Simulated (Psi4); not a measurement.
# C2H7AlO (SMILES C[CH2][AlH][OH]) at PBE/6-31G(d) (spherical functions)

What is the energy change on altering one bond length of C2H7AlO at PBE/6-31G* (spherical functions)? 

The results are computed with Psi4 1.11.

## (1) Starting point

C2H7AlO: 11 atoms, total charge 0, spin state singlet. SMILES: `C[CH2][AlH][OH]`. Geometry: relaxed at PBE0-D4/def2-TZVP. This is one conformer, not always the lowest.

Bond lengths: C1–C2 1.529 Å, C2–Al3 1.957 Å, Al3–O4 1.701 Å, C1–H5 1.094 Å, C1–H6 1.094 Å, C1–H7 1.094 Å, C2–H8 1.098 Å, C2–H9 1.098 Å, Al3–H10 1.582 Å, O4–H11 0.956 Å. Some angles: C1–C2–Al3 116.3°, C2–Al3–O4 121.1°, C1–C2–H8 110.2°, C1–C2–H9 110.2°, Al3–C2–H8 107.6°, Al3–C2–H9 107.6°, C2–C1–H5 111.7°, C2–C1–H6 112.3°, C2–C1–H7 111.7°, C2–Al3–H10 123.9°.

## (2) Energy and forces at PBE/6-31G(d) (spherical functions)

run.py

```python
import numpy as np
from ase.calculators.psi4 import Psi4
from ase import Atoms

a = Atoms(['C', 'C', 'Al', 'O', 'H', 'H', 'H', 'H', 'H', 'H', 'H'], positions=[
    [-1.111600, 0.829400, 0.106400],
    [0.175900, 0.388000, 0.802000],
    [1.254500, -0.947900, -0.137800],
    [0.762600, -1.576800, -1.639300],
    [-1.791000, -0.011900, -0.058700],
    [-1.662600, 1.575000, 0.687600],
    [-0.910600, 1.273300, -0.872900],
    [-0.049300, -0.010000, 1.800700],
    [0.818800, 1.256800, 0.997900],
    [2.622300, -1.522700, 0.412400],
    [-0.043800, -1.310100, -2.077800],
])
calc = Psi4(atoms=a, method='pbe', basis='6-31G*', memory='2200MB', num_threads=1, charge=0, multiplicity=1, label='psi4-calc')
calc.psi4.set_options({'puream': True, 'e_convergence': 1e-09, 'd_convergence': 1e-08, 'scf_type': 'pk', 'dft_radial_points': 99, 'dft_spherical_points': 590})
a.calc = calc

forces = a.get_forces()
print(f'energy: {a.get_potential_energy():.6f} eV')
print('forces / eV A^-1')
print(np.round(forces, 5))
```

Launch:

```
$ python run.py
```

psi4-calc.dat:

```text
[...]
  Running in c1 symmetry.
[...]
  Nuclear repulsion =  154.697806134129877
[...]
  Multiplicity = 1
[...]
  Nalpha       = 20
  Nbeta        = 20
[...]
    Number of basis functions: 74
[...]
   @RKS iter   1:  -397.13104343359714   -1.26247e-01   1.54269e-02 DIIS/ADIIS
[...]
   @RKS iter  12:  -397.75179957104490   -2.72848e-12   4.65082e-09 DIIS
[...]
    Orbital Energies [Eh]
    ---------------------
    Doubly Occupied:
       1A    -55.360106     2A    -18.744792     3A     -9.881364
       4A     -9.868705     5A     -3.912300     6A     -2.520255
       7A     -2.513211     8A     -2.511032     9A     -0.878208
      10A     -0.674661    11A     -0.544699    12A     -0.441041
      13A     -0.387576    14A     -0.372356    15A     -0.328963
      16A     -0.300350    17A     -0.300157    18A     -0.274233
      19A     -0.261222    20A     -0.220559
[...]
  @RKS Final Energy:  -397.75179957104490
   => Energetics <=
    Nuclear Repulsion Energy =            154.6978061341298769
    One-Electron Energy =                -855.5087799473762971
    Two-Electron Energy =                 343.4980005427090077
    DFT Exchange-Correlation Energy =     -40.4388263005075146
    Empirical Dispersion Energy =           0.0000000000000000
    VV10 Nonlocal Energy =                  0.0000000000000000
    Total Energy =                       -397.7517995710448986
[...]
 Multipole Moments:
 ------------------------------------------------------------------------------------
     Multipole            Electronic (a.u.)      Nuclear  (a.u.)        Total (a.u.)
 ------------------------------------------------------------------------------------
 L = 1.  Multiply by 2.5417464519 to convert [e a0] to [Debye]
 Dipole X            :          4.0588993           -4.6868172           -0.6279179
 Dipole Y            :         -4.2316399            4.7045078            0.4728679
 Dipole Z            :         -2.2614475            2.3355370            0.0740895
 Magnitude           :                                                    0.7895405
[...]
  -Total Gradient:
     Atom            X                  Y                   Z
    ------   -----------------  -----------------  -----------------
       1       -0.001190368830     0.000689952878    -0.000302246075
       2       -0.000051924815     0.000371940853     0.000559793035
       3       -0.002156453298    -0.004740744814    -0.009546431652
       4       -0.011157848515     0.012449935968     0.007563044561
       5        0.004788600322     0.005367323857     0.001016152476
       6        0.003966712969    -0.005173326345    -0.003879839791
       7       -0.001088985955    -0.003202926375     0.006463926939
       8        0.001449475727     0.002567202857    -0.006274526236
       9       -0.004086871456    -0.005445291334    -0.001151019722
      10       -0.004486124484     0.002427135634    -0.001013606942
      11        0.014023803883    -0.005307534858     0.006580140587
[...]
```

Standard output:

```text
energy: -10823.377760 eV
forces / eV A^-1
[[ 0.06121 -0.03548  0.01554]
 [ 0.00267 -0.01913 -0.02879]
 [ 0.11089  0.24378  0.4909 ]
 [ 0.57376 -0.6402  -0.38891]
 [-0.24624 -0.276   -0.05225]
 [-0.20398  0.26602  0.19951]
 [ 0.056    0.1647  -0.33239]
 [-0.07454 -0.13201  0.32265]
 [ 0.21016  0.28001  0.05919]
 [ 0.23069 -0.12481  0.05212]
 [-0.72113  0.27292 -0.33836]]
```

Run time: 16 s. Hardware: 1 thread of AMD EPYC 9R45 (Zen 5), shared host; peak memory 1.4 GiB.

## (3) The distorted shape

c2h7alo.xyz

```xyz
11
C2H7AlO
C     -1.497879     0.961830    -0.102296
C      0.175900     0.388000     0.802000
Al     1.254500    -0.947900    -0.137800
O      0.762600    -1.576800    -1.639300
H     -2.177279     0.120530    -0.267396
H     -2.048879     1.707430     0.478904
H     -1.296879     1.405730    -1.081596
H     -0.049300    -0.010000     1.800700
H      0.818800     1.256800     0.997900
H      2.622300    -1.522700     0.412400
H     -0.043800    -1.310100    -2.077800
```

calc.py

```python
import psi4

psi4.set_memory(2200000000)
psi4.set_num_threads(1)
psi4.set_output_file('run.log', False)

with open('c2h7alo.xyz') as f:
    atoms = ''.join(f.readlines()[2:])
geom = psi4.geometry('0 1\n' + atoms + 'symmetry c1')

psi4.set_options({
    'basis': '6-31G*',
    'puream': True,
    'e_convergence': 1e-09,
    'd_convergence': 1e-08,
    'scf_type': 'pk',
    'dft_radial_points': 99,
    'dft_spherical_points': 590,
})

result, w = psi4.gradient("PBE", return_wfn=True)
psi4.oeprop(w, "LOWDIN_CHARGES", "WIBERG_LOWDIN_INDICES", "DIPOLE")
print('gradient / Eh bohr^-1')
print(result.np.round(6))
print(f'energy = {w.energy():.10f} Eh')
for k, v in sorted(psi4.core.scalar_variables().items()):
    print(f'{k:45s} {v:18.10f}')
```

Launch:

```
$ python calc.py
```

run.log:

```text
[...]
  Running in c1 symmetry.
[...]
  Nuclear repulsion =  147.506337387437128
[...]
  Multiplicity = 1
[...]
  Nalpha       = 20
  Nbeta        = 20
[...]
    Number of basis functions: 74
[...]
   @RKS iter   1:  -397.16763773651581   -4.76507e-01   1.43865e-02 ADIIS/DIIS
[...]
   @RKS iter  12:  -397.70284000652725   -6.99174e-12   6.32199e-09 DIIS
[...]
    Orbital Energies [Eh]
    ---------------------
    Doubly Occupied:
       1A    -55.362093     2A    -18.741616     3A     -9.904492
       4A     -9.892441     5A     -3.913838     6A     -2.521821
       7A     -2.514811     8A     -2.512520     9A     -0.875022
      10A     -0.624581    11A     -0.570312    12A     -0.438615
      13A     -0.360934    14A     -0.351147    15A     -0.326511
      16A     -0.311781    17A     -0.289388    18A     -0.264621
      19A     -0.258439    20A     -0.227253
[...]
  @RKS Final Energy:  -397.70284000652725
   => Energetics <=
    Nuclear Repulsion Energy =            147.5063373874371280
    One-Electron Energy =                -841.1808638334227908
    Two-Electron Energy =                 336.2814389783660545
    DFT Exchange-Correlation Energy =     -40.3097525389076736
    Empirical Dispersion Energy =           0.0000000000000000
    VV10 Nonlocal Energy =                  0.0000000000000000
    Total Energy =                       -397.7028400065272535
[...]
  -Total Gradient:
     Atom            X                  Y                   Z
    ------   -----------------  -----------------  -----------------
       1       -0.046999637753     0.015341703154    -0.026708599360
       2        0.049111228262    -0.013942819988     0.031126373264
       3        0.006183149489    -0.007317544762    -0.004619612825
       4       -0.012876987377     0.013721194770     0.007701080926
       5       -0.004071234563     0.010138196327    -0.004254582667
       6       -0.005528623140    -0.002468213985    -0.009877227472
       7       -0.011446564559    -0.000612509455     0.002580430575
       8        0.011495108705    -0.000367794483    -0.003228178151
       9        0.004481261851    -0.010539025644     0.003261472827
      10       -0.004229130603     0.001821151490    -0.001689307034
      11        0.013882146322    -0.005763709182     0.005723800385
[...]
 Multipole Moments:
 ------------------------------------------------------------------------------------
     Multipole            Electronic (a.u.)      Nuclear  (a.u.)        Total (a.u.)
 ------------------------------------------------------------------------------------
 L = 1.  Multiply by 2.5417464519 to convert [e a0] to [Debye]
 Dipole X            :          4.6962787           -5.3311018           -0.6348232
 Dipole Y            :         -4.4439906            4.9253912            0.4814006
 Dipole Z            :         -1.9076263            1.9874476            0.0798213
 Magnitude           :                                                    0.8006987
[...]
```

The script printed:

```text
gradient / Eh bohr^-1
[[-0.047     0.015342 -0.026709]
 [ 0.049111 -0.013943  0.031126]
 [ 0.006183 -0.007318 -0.00462 ]
 [-0.012877  0.013721  0.007701]
 [-0.004071  0.010138 -0.004255]
 [-0.005529 -0.002468 -0.009877]
 [-0.011447 -0.000613  0.00258 ]
 [ 0.011495 -0.000368 -0.003228]
 [ 0.004481 -0.010539  0.003261]
 [-0.004229  0.001821 -0.001689]
 [ 0.013882 -0.005764  0.005724]]
energy = -397.7028400065 Eh
CURRENT ENERGY                                   -397.7028400065
CURRENT REFERENCE ENERGY                         -397.7028400065
DD SOLVATION ENERGY                                 0.0000000000
DFT FUNCTIONAL TOTAL ENERGY                      -397.7028400065
DFT TOTAL ENERGY                                 -397.7028400065
DFT VV10 ENERGY                                     0.0000000000
DFT XC ENERGY                                     -40.3097525389
GRID ELECTRONS ALPHA                               20.0000044664
GRID ELECTRONS BETA                                20.0000044664
GRID ELECTRONS TOTAL                               40.0000089328
NUCLEAR REPULSION ENERGY                          147.5063373874
ONE-ELECTRON ENERGY                              -841.1808638334
PCM POLARIZATION ENERGY                             0.0000000000
PE ENERGY                                           0.0000000000
SCF ITERATION ENERGY                             -397.7028400065
SCF ITERATIONS                                     12.0000000000
SCF TOTAL ENERGY                                 -397.7028400065
TWO-ELECTRON ENERGY                               336.2814389784
XC GRID RADIAL POINTS                              99.0000000000
XC GRID SPHERICAL POINTS                          590.0000000000
XC GRID TOTAL POINTS                           609575.0000000000
```

It took 16 s on 1 thread of AMD EPYC 9R45 (Zen 5), shared host; peak memory 1.4 GiB.

## (4) Outcome

At PBE/6-31G* (spherical functions):

| quantity | value |
| --- | --- |
| first shape: total energy | -397.75180 Eh |
| first shape: dipole moment | 2.01 D |
| first shape: HOMO energy | -6.00 eV |
| first shape: LUMO energy | -1.02 eV |
| first shape: HOMO–LUMO gap | 4.99 eV |
| first shape: largest force on an atom | 0.944 eV/Å |
| distorted shape: total energy | -397.70284 Eh |
| distorted shape: dipole moment | 2.04 D |
| distorted shape: HOMO energy | -6.18 eV |
| distorted shape: LUMO energy | -0.97 eV |
| distorted shape: HOMO–LUMO gap | 5.21 eV |
| distorted shape: largest force on an atom | 3.075 eV/Å |
| energy change with the C1–C2 bond stretched from 1.529 to 1.987 Å | 1.332 eV |

**Reading.** With the C1–C2 bond stretched from 1.529 to 1.987 Å the energy rises by 1.33 eV (31 kcal/mol). The first shape isn't relaxed at this level, so the change isn't measured from a minimum. The largest force (first shape) is 0.94 eV/Å: the shape isn't a stationary point for this species at this level.
